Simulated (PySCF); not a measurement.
# C5H11B: a tour of settings, part 2 of 2

PySCF 2.14.0. Atoms count from 0. The steps go on from the part before.

## 3. NMR shieldings: BP86/pcSseg-1

What the job is given:

```
{"job": {"kind": "nmr", "xc": "BP86", "basis": "pcSseg-1", "pop": false}, "charge": 0, "multiplicity": 1}
C     -1.586525    -0.653989    -1.097403
C     -0.893051    -0.006030    -0.158229
C     -1.640577     0.860805     0.821075
B      0.666644    -0.119286    -0.043239
C      1.419412     0.675944     1.093691
C      1.476569    -1.022426    -1.055619
H     -2.661645    -0.578303    -1.179665
H     -1.109157    -1.287632    -1.825450
H     -1.465348     0.516954     1.839233
H     -2.711427     0.845472     0.627905
H     -1.290728     1.889926     0.757171
H      1.230599     1.745796     1.010424
H      1.053930     0.388795     2.079199
H      2.497514     0.534679     1.092467
H      2.549578    -1.019749    -0.879301
H      1.141837    -2.057866    -1.008459
H      1.315378    -0.701059    -2.083709
```

With the program's defaults for keys left out, this is: GIAO BP86/pcSseg-1 NMR shielding, non-relativistic, gas phase.

Log:

```text
coarse grid: 13336 points
cycle   1  E = -221.7669539968  dE =  2.439e-01  |g| = 7.267e-01  |ddm| = 3.526e+00
cycle   2  E = -221.6005201153  dE =  1.664e-01  |g| = 1.051e+00  |ddm| = 1.697e+00
cycle   3  E = -221.9048819655  dE = -3.044e-01  |g| = 1.605e-01  |ddm| = 1.173e+00
cycle   4  E = -221.9114054020  dE = -6.523e-03  |g| = 5.803e-02  |ddm| = 1.788e-01
cycle   5  E = -221.9123472945  dE = -9.419e-04  |g| = 6.822e-03  |ddm| = 5.130e-02
cycle   6  E = -221.9123580744  dE = -1.078e-05  |g| = 2.637e-03  |ddm| = 9.530e-03
cycle   7  E = -221.9123598828  dE = -1.808e-06  |g| = 6.098e-04  |ddm| = 2.933e-03
final grid: 126344 points
cycle   8  E = -221.9577629937  dE = -6.182e-05  |g| = 7.437e-03  |ddm| = 3.862e-02
cycle   9  E = -221.9577453429  dE =  1.765e-05  |g| = 1.092e-02  |ddm| = 1.524e-02
cycle  10  E = -221.9577762950  dE = -3.095e-05  |g| = 1.463e-03  |ddm| = 9.614e-03
cycle  11  E = -221.9577769197  dE = -6.248e-07  |g| = 3.513e-04  |ddm| = 1.431e-03
cycle  12  E = -221.9577769540  dE = -3.428e-08  |g| = 6.387e-05  |ddm| = 3.176e-04
cycle  13  E = -221.9577769549  dE = -9.139e-10  |g| = 2.552e-05  |ddm| = 7.923e-05
converged SCF energy = -221.9577769549

GIAO shielding tensors (ppm)
atom      isotropic    diamagn.    paramagn.     s11        s22        s33       span
  0 C       42.117     254.972    -212.855    -61.166     48.697    138.821    199.986
  1 C       23.704     259.782    -236.078    -90.598    -11.145    172.855    263.453
  2 C      153.933     248.323     -94.390    137.175    146.809    177.816     40.641
  3 B       17.755     189.427    -171.673    -54.574     -5.299    113.137    167.711
  4 C      166.804     253.340     -86.536    150.366    171.242    178.804     28.439
  5 C      170.539     253.273     -82.735    155.042    172.836    183.737     28.695
  6 H       25.485      31.498      -6.013     22.579     25.254     28.620      6.041
  7 H       25.484      33.373      -7.888     23.592     24.024     28.837      5.245
  8 H       29.522      30.896      -1.374     25.772     29.157     33.638      7.866
  9 H       29.953      30.412      -0.459     26.549     29.184     34.126      7.578
 10 H       29.523      30.884      -1.361     25.787     29.134     33.649      7.862
 11 H       30.733      31.641      -0.908     26.526     30.337     35.336      8.811
 12 H       30.729      31.640      -0.911     26.520     30.329     35.336      8.816
 13 H       30.502      31.268      -0.766     26.864     29.745     34.897      8.034
 14 H       30.689      31.231      -0.542     27.055     30.067     34.943      7.888
 15 H       30.592      31.612      -1.020     26.452     29.869     35.456      9.004
 16 H       30.584      31.625      -1.042     26.433     29.875     35.443      9.010
```

Wall time 19 s (1 thread of Arm Neoverse V2, shared host); peak memory 0.64 GiB.

The references, computed at this level on geometries of the same kind, shield at (ppm): 1H TMS 31.71, 13C TMS 182.3, 11B BF3·OEt2 94.7. Their shielding less the atom's gives the shift. The references are single molecules in the gas phase. Atoms listed in one row are averaged.

```tsv
atoms	environment	σ (ppm)	δ (ppm)
C1	fully substituted alkene carbon	23.7	158.6
C0	terminal =CH2 carbon	42.1	140.2
C2	allylic methyl carbon	153.9	28.4
C4, C5	methyl carbon bonded to B	168.7	13.6
H7	hydrogen on a terminal =CH2 carbon	25.48	6.22
H6	hydrogen on a terminal =CH2 carbon	25.48	6.22
H8, H9, H10	hydrogen on an allylic methyl carbon	29.67	2.04
H11, H12, H13, H14, H15, H16	hydrogen on a methyl carbon bonded to B	30.64	1.07
B3	boron bonded to 3 C	17.8	76.9
```

## 4. Excited states and response: PBE0/def2-SVPD

The job, as its differences from that of step 3:

```diff
@@ -1,2 +1,2 @@
-{"job": {"kind": "nmr", "xc": "BP86", "basis": "pcSseg-1", "pop": false}, "charge": 0, "multiplicity": 1}
+{"job": {"kind": "uv", "xc": "PBE0", "basis": "def2-SVPD", "nstates": 12, "ntriplets": 5, "tda": true, "scf": {"diis": false, "max_cycle": 87}}, "charge": 0, "multiplicity": 1}
 C     -1.586525    -0.653989    -1.097403
```

Level: TDA PBE0/def2-SVPD, vertical, gas phase, core orbitals frozen in the response.

Log:

```text
final grid: 126344 points
cycle   1  E = -221.4964458453  dE =  3.367e-01  |g| = 4.836e-01  |ddm| = 7.187e+00
cycle   2  E = -221.4869364728  dE =  9.509e-03  |g| = 5.211e-01  |ddm| = 1.747e+00
cycle   3  E = -221.4594918521  dE =  2.744e-02  |g| = 6.210e-01  |ddm| = 1.824e+00
cycle   4  E = -221.3761284107  dE =  8.336e-02  |g| = 8.101e-01  |ddm| = 2.503e+00
cycle   5  E = -221.1659847345  dE =  2.101e-01  |g| = 1.203e+00  |ddm| = 3.427e+00
cycle   6  E = -220.5554722526  dE =  6.105e-01  |g| = 1.866e+00  |ddm| = 6.998e+00
cycle   7  E = -216.9751396111  dE =  3.580e+00  |g| = 3.257e+00  |ddm| = 9.032e+00
cycle   8  E = -179.2342371567  dE =  3.774e+01  |g| = 8.203e+00  |ddm| = 1.820e+02
cycle   9  E = -149.7113272235  dE =  2.952e+01  |g| = 1.326e+01  |ddm| = 1.912e+02
cycle  10  E = -125.6347410916  dE =  2.408e+01  |g| = 1.278e+01  |ddm| = 2.373e+02
[... 67 cycles left out ...]
cycle  78  E = -28.1463191808  dE =  3.009e+01  |g| = 1.517e+01  |ddm| = 3.386e+02
cycle  79  E = -58.2396994781  dE = -3.009e+01  |g| = 1.441e+01  |ddm| = 3.386e+02
cycle  80  E = -28.1463191808  dE =  3.009e+01  |g| = 1.517e+01  |ddm| = 3.386e+02
cycle  81  E = -58.2396994781  dE = -3.009e+01  |g| = 1.441e+01  |ddm| = 3.386e+02
cycle  82  E = -28.1463191808  dE =  3.009e+01  |g| = 1.517e+01  |ddm| = 3.386e+02
cycle  83  E = -58.2396994781  dE = -3.009e+01  |g| = 1.441e+01  |ddm| = 3.386e+02
cycle  84  E = -28.1463191808  dE =  3.009e+01  |g| = 1.517e+01  |ddm| = 3.386e+02
cycle  85  E = -58.2396994781  dE = -3.009e+01  |g| = 1.441e+01  |ddm| = 3.386e+02
cycle  86  E = -28.1463191808  dE =  3.009e+01  |g| = 1.517e+01  |ddm| = 3.386e+02
cycle  87  E = -58.2396994781  dE = -3.009e+01  |g| = 1.441e+01  |ddm| = 3.386e+02
SCF not converged, last energy = -58.2396994781
```

Run time: 94 s. Hardware: 1 thread of Arm Neoverse V2, shared host; peak memory 0.75 GiB.

Why it failed: The SCF swings between two densities 30.09 Eh apart: plain iteration without DIIS overshoots. Cure: turn DIIS on. Numbers printed on the way are no properties of the molecule.

## 5. Ultraviolet spectrum: PBE0/STO-3G

The job, as its differences from that of step 4:

```diff
@@ -1,2 +1,2 @@
-{"job": {"kind": "uv", "xc": "PBE0", "basis": "def2-SVPD", "nstates": 12, "ntriplets": 5, "tda": true, "scf": {"diis": false, "max_cycle": 87}}, "charge": 0, "multiplicity": 1}
+{"job": {"kind": "uv", "xc": "PBE0", "basis": "STO-3G", "nstates": 1, "ntriplets": 5, "tda": true}, "charge": 0, "multiplicity": 1}
 C     -1.586525    -0.653989    -1.097403
```

Level: TDA PBE0/STO-3G, vertical, gas phase, core orbitals frozen in the response.

Log:

```text
coarse grid: 13336 points
cycle   1  E = -219.0664580140  dE =  3.849e-01  |g| = 2.935e-01  |ddm| = 4.881e+00
cycle   2  E = -219.0770272079  dE = -1.057e-02  |g| = 2.372e-01  |ddm| = 6.943e-01
cycle   3  E = -219.0930252893  dE = -1.600e-02  |g| = 6.846e-02  |ddm| = 3.397e-01
cycle   4  E = -219.0944248974  dE = -1.400e-03  |g| = 1.519e-02  |ddm| = 9.706e-02
cycle   5  E = -219.0944946908  dE = -6.979e-05  |g| = 2.406e-03  |ddm| = 2.029e-02
cycle   6  E = -219.0944967830  dE = -2.092e-06  |g| = 1.379e-04  |ddm| = 3.724e-03
final grid: 126344 points
cycle   7  E = -219.0747909308  dE = -1.014e-05  |g| = 3.950e-03  |ddm| = 1.473e-02
cycle   8  E = -219.0747932325  dE = -2.302e-06  |g| = 2.963e-03  |ddm| = 9.097e-03
cycle   9  E = -219.0747959146  dE = -2.682e-06  |g| = 2.283e-04  |ddm| = 3.879e-03
cycle  10  E = -219.0747959284  dE = -1.376e-08  |g| = 9.552e-05  |ddm| = 3.730e-04
cycle  11  E = -219.0747959312  dE = -2.870e-09  |g| = 1.908e-05  |ddm| = 1.368e-04
cycle  12  E = -219.0747959314  dE = -1.160e-10  |g| = 2.132e-06  |ddm| = 2.454e-05
converged SCF energy = -219.0747959314

Static polarisability (au): isotropic 34.730, principal 20.220 36.662 47.309

Singlet excitations
state   eV       nm        f      main configurations
  1   6.3505    195.2   0.00048   H-1->L 0.98

Triplet excitations (Tamm-Dancoff, eV): 3.9811 5.7662 6.0193 8.1035 8.1705
```

Wall time 6.3 s (1 thread of Arm Neoverse V2, shared host).

Frontier orbitals and where they lie:

```tsv
orbital	eV	atoms
HOMO−3	-8.88	C2 28 %, C0 19 %, C1 16 %
HOMO−2	-7.08	C4 35 %, B3 28 %, C5 15 %
HOMO−1	-6.89	C1 25 %, B3 24 %, C5 20 %
HOMO	-5.85	C0 46 %, C1 39 %
LUMO	1.33	B3 52 %, C0 31 %, C1 9 %
LUMO+1	5.40	C1 40 %, B3 30 %, C0 20 %
LUMO+2	10.88	C2 22 %, C1 18 %, H6 14 %
```

Leading natural transition orbitals of singlet state 1: the hole lies on C1 27 %; B3 24 %; C5 14 %; the particle on B3 51 %; C0 24 %; C1 9 %.

Further results of this job:

```tsv
property	computed
dipole moment (D)	0.40
polarisability (Å³)	5.15
HOMO–LUMO gap (eV)	7.18
−ε(HOMO) (eV)	5.85
```

The fields below are evaluated on a grid from the run's orbitals.

Frontier orbitals at PBE0/STO-3G, with the share of their density that lies nearest to each atom:

```tsv
orbital	energy (eV)	lies on
HOMO	-5.85	C0, C1 about 39 % each
LUMO	1.33	B3 48 %; C0 26 %; C1 11 %
```

ELF in a plane through or near 11 of the atoms.

Ten even steps from '0' (0.00) to '9' (1.00):
```
0000000000000000000000000000
0000000000000000000000000000
0000000000000000000000000000
0000000000000000000000000000
0000000000000112324783000000
0000000000000236669999100000
0000000233300253369999200000
0000012466520154159995000000
0000698728441259962000000000
0002999953877847252269950000
0001999955733981397799990000
0000021002654655844399990000
0000002787215200453565520000
0000029999137730256531000000
0000049999689991011100000000
0000008985389992000000000000
0000000000049981000000000000
0000000000000000000000000000
0000000000000000000000000000
0000000000000000000000000000
```
The map spans 11.0 Å across and 10.1 Å up, centred on the molecule. Atoms in the plane (x, y in Å): C0 (-1.2, -1.7), C1 (-0.8, -0.4), C2 (-1.9, 0.7), B3 (0.7, 0.1), C4 (1.0, 1.6), C5 (1.8, -1.0), H6 (-2.2, -2.0), H7 (-0.4, -2.5), H9 (-2.9, 0.2), H13 (2.1, 1.9), H14 (2.8, -0.5).

On the surface of density 0.002 e/bohr³ the electrostatic potential runs from -0.38 V near C0 to 0.65 V near B3.

## 6. Results

The summary covers parts 1 to 2.

| quantity | value |
| --- | --- |
| largest coupling of the table (X3LYP/pcSseg-1) | 1J(C,H) C0–H7, 163.5 Hz |
| 13C shifts against TMS (BP86/pcSseg-1, means over atoms taken as alike) | 158.6, 140.2, 28.4, 13.6 ppm |
| 1H shifts against TMS (BP86/pcSseg-1, means over atoms taken as alike) | 6.22, 6.22, 2.04, 1.07 ppm |
| 11B shifts against BF3·OEt2 (BP86/pcSseg-1) | 76.9 ppm |
| lowest singlet (PBE0/STO-3G) | 6.35 eV (195 nm), f = 0.000 |
| lowest triplet | 3.98 eV |
| potential on the surface of density 0.002 e/bohr³, 1st and 99th percentile | -0.38 V and 0.65 V |
| property runs in this session | 4, of which 1 failed and 1 gave unsound results |

**Reading.** A minimal basis gives no usable values, so read them as a test of settings alone. Of the pairs tabulated at X3LYP/pcSseg-1, C0–H7 couples most strongly (163.5 Hz; Fermi contact 162.6 Hz). Couplings across rotatable bonds belong to this one conformer; where others are populated, the observed values are averages. C1 (fully substituted alkene carbon) lies farthest downfield among carbon, at 158.6 ppm; an sp2 carbon of a C=C bond. At BP86/pcSseg-1: Shielding is most anisotropic at C1 (span 263 ppm, paramagnetic term -236 ppm). The lowest singlet, at 6.35 eV, is HOMO−1→LUMO 0.98 and is dark. The lowest triplet lies 2.37 eV below the lowest singlet. Couplings from bases without tight functions are rough.
